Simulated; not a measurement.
# ZnClO−: geometry optimisation

Aim: relax ZnClO− at this level.

Method: RKS r2SCAN0-D4/def2-TZVPD; program: unnamed code.

### 1 The system as given

SMILES `[O-][Zn][Cl]`, 3 atoms, charge -1, spin multiplicity 1.

Atoms are counted from 1 here; the program's logs count them from 0.

Bond lengths: O1–Zn2 1.729 Å, Zn2–Cl3 2.230 Å. Angles: O1–Zn2–Cl3 180.0°.

Coordinates:

```xyz
3
ClOZn
O    -0.1600    1.8853    0.1208
Zn   -0.0146    0.1660    0.0104
Cl    0.1746   -2.0513   -0.1311
```

### 2 Relaxation

input.yaml

```yaml
crystal:
  periodic: [false, false, false]
  atoms:
    - { symbol: O, position_ang: [-0.159996, 1.88525, 0.120778] }
    - { symbol: Zn, position_ang: [-0.014606, 0.16603, 0.010354] }
    - { symbol: Cl, position_ang: [0.174602, -2.05128, -0.131132] }
total_charge: -1
basis:
  gaussian: { orbitals: def2-TZVPD }
hamiltonian:
  xc: { name: r2SCAN0 }
  dispersion: d4
output:
  forces: true
relax:
  f_tol: 0.003
  max_steps: 120
```

On the command line:

```
dft run input.yaml --threads 1 --pin off --max-ram 2560MiB --backend cpu --events-out ev --progress --plain --runs-dir out
```

Output:

```text
Warning: RAYON_NUM_THREADS=1 ignored (pool sized by the plan → 1); use --threads N
The last accepted step is kept in <dir> (removed where the run ends without a failure and the disk answers)
Engine: dft, x86_64-unknown-linux-gnu
Functional definition: r2SCAN0
  parameter a = 0.25
  parameter k0 = 0.174
  parameter k1 = 0.065
  parameter a1 = 4.9479
  exchange = (1 - a)*r2scan_x(k0 = k0, k1 = k1, a1 = a1) + a*exact_x
  correlation = r2scan_c
1029 factors; their error is unknown
mean field evaluation 1: about -62985.3100 eV, gradient 4.8e1 eV
mean field evaluation 2: about -62910.8505 eV, gradient 1.9e2 eV
mean field evaluation 4: about -62988.8882 eV, gradient 9.6e0 eV
mean field evaluation 8: about -62989.0292 eV, gradient 4.3e-2 eV
mean field evaluation 16: about -62989.1572 eV, gradient 1.0e-5 eV
mean field -62989.15721698 eV, -2314.8088321398 hartree, gradient 1.1e-5 eV, S^2 0.000000; 0 other end points of the search recorded, 0 dependent functions left out
the calculation of the forces begins
reference -62989.15723132 eV, -2314.8088326667 hartree; 28, 28 occupied and 109, 109 virtual orbitals, 1029 factors
relax step   1: F+E_penalty+E_count = -62989.17268913 eV  Δ(F+E_penalty+E_count) = +0.000e0 eV  max|allowed force component| = 8.694e-1 eV/Å  Δτ_max = 0.0000 Å  (31 SCF iters, accepted)
these checks for a lower state are left out or cut short: starts, cluster_reference, orbital_swaps, neighbouring_geometries, increment
1029 factors; their error is unknown
mean field -62989.18232333 eV, -2314.8097547811 hartree, gradient 8.7e-6 eV, S^2 0.000000; 0 other end points of the search recorded, 0 dependent functions left out
the calculation of the forces begins
reference -62989.18233773 eV, -2314.8097553105 hartree; 28, 28 occupied and 109, 109 virtual orbitals, 1029 factors
relax step   2: F+E_penalty+E_count = -62989.19792764 eV  Δ(F+E_penalty+E_count) = -2.524e-2 eV  max|allowed force component| = 4.520e-1 eV/Å  Δτ_max = 0.0285 Å  (35 SCF iters, accepted)
these checks for a lower state are left out or cut short: starts, cluster_reference, orbital_swaps, neighbouring_geometries, increment
1029 factors; their error is unknown
mean field evaluation 32: about -62989.1892 eV, gradient 7.7e-6 eV
mean field -62989.18919284 eV, -2314.8100072309 hartree, gradient 7.5e-6 eV, S^2 0.000000; 0 other end points of the search recorded, 0 dependent functions left out
the calculation of the forces begins
reference -62989.18920729 eV, -2314.8100077621 hartree; 28, 28 occupied and 109, 109 virtual orbitals, 1029 factors
relax step   3: F+E_penalty+E_count = -62989.20491502 eV  Δ(F+E_penalty+E_count) = -6.987e-3 eV  max|allowed force component| = 3.128e-2 eV/Å  Δτ_max = 0.0246 Å  (36 SCF iters, accepted)
these checks for a lower state are left out or cut short: starts, cluster_reference, orbital_swaps, neighbouring_geometries, increment
1029 factors; their error is unknown
mean field -62989.18924935 eV, -2314.8100093075 hartree, gradient 2.5e-5 eV, S^2 0.000000; 0 other end points of the search recorded, 0 dependent functions left out
the calculation of the forces begins
reference -62989.18926379 eV, -2314.8100098382 hartree; 28, 28 occupied and 109, 109 virtual orbitals, 1029 factors
relax step   4: F+E_penalty+E_count = -62989.20495790 eV  Δ(F+E_penalty+E_count) = -4.288e-5 eV  max|allowed force component| = 2.187e-2 eV/Å  Δτ_max = 0.0034 Å  (36 SCF iters, accepted)
these checks for a lower state are left out or cut short: starts, cluster_reference, orbital_swaps, neighbouring_geometries, increment
1029 factors; their error is unknown
mean field -62989.18926245 eV, -2314.8100097889 hartree, gradient 1.3e-5 eV, S^2 0.000000; 0 other end points of the search recorded, 0 dependent functions left out
the calculation of the forces begins
reference -62989.18927689 eV, -2314.8100103198 hartree; 28, 28 occupied and 109, 109 virtual orbitals, 1029 factors
relax step   5: F+E_penalty+E_count = -62989.20497486 eV  Δ(F+E_penalty+E_count) = -1.696e-5 eV  max|allowed force component| = 2.924e-4 eV/Å  Δτ_max = 0.0011 Å  (27 SCF iters, accepted)
1029 factors; their error is unknown
mean field evaluation 64: about -62989.1893 eV, gradient 2.1e-3 eV
mean field -62989.18926245 eV, -2314.8100097889 hartree, gradient 1.3e-5 eV, S^2 0.000000; 1 other end points of the search recorded, 0 dependent functions left out
the calculation of the forces begins
reference -62989.18927689 eV, -2314.8100103198 hartree; 28, 28 occupied and 109, 109 virtual orbitals, 1029 factors
Total energy: -62989.20498930 eV, -2314.8105877403 hartree
Atom 0 at    -0.156825     1.844554     0.118016 Å, force     0.000048    -0.000290    -0.000006 eV/Å
Atom 1 at    -0.013260     0.156123     0.009996 Å, force    -0.000066     0.000292    -0.000004 eV/Å
Atom 2 at     0.170085    -2.000677    -0.128012 Å, force     0.000018    -0.000003     0.000010 eV/Å
Dipole moment:     0.084867    -0.998038    -0.063848 e Å
```

It took 48 s on 1 thread of Intel Xeon Platinum 8259CL at 2.50GHz (Skylake/Cascade Lake), shared host; peak memory 0.32 GiB.

Energy and force along the way:

```tsv
step	energy from step 1 (eV)	largest force component (eV/Å)
1	0.0000	0.8694
2	-0.0252	0.4520
3	-0.0322	0.0313
4	-0.0323	0.0219
5	-0.0323	0.0003
```

Bonds that changed most:

```tsv
bond	before (Å)	after (Å)	change (Å)
Zn2–Cl3	2.230	2.169	-0.061
O1–Zn2	1.729	1.698	-0.031
```

### 3 Outcome

| quantity | value |
| --- | --- |
| energy gained | 0.0323 eV |
| root mean square move | 0.038 Å |

Bond lengths: O1–Zn2 1.698 Å, Zn2–Cl3 2.169 Å. Angles: O1–Zn2–Cl3 180.0°. No frequencies were computed here.
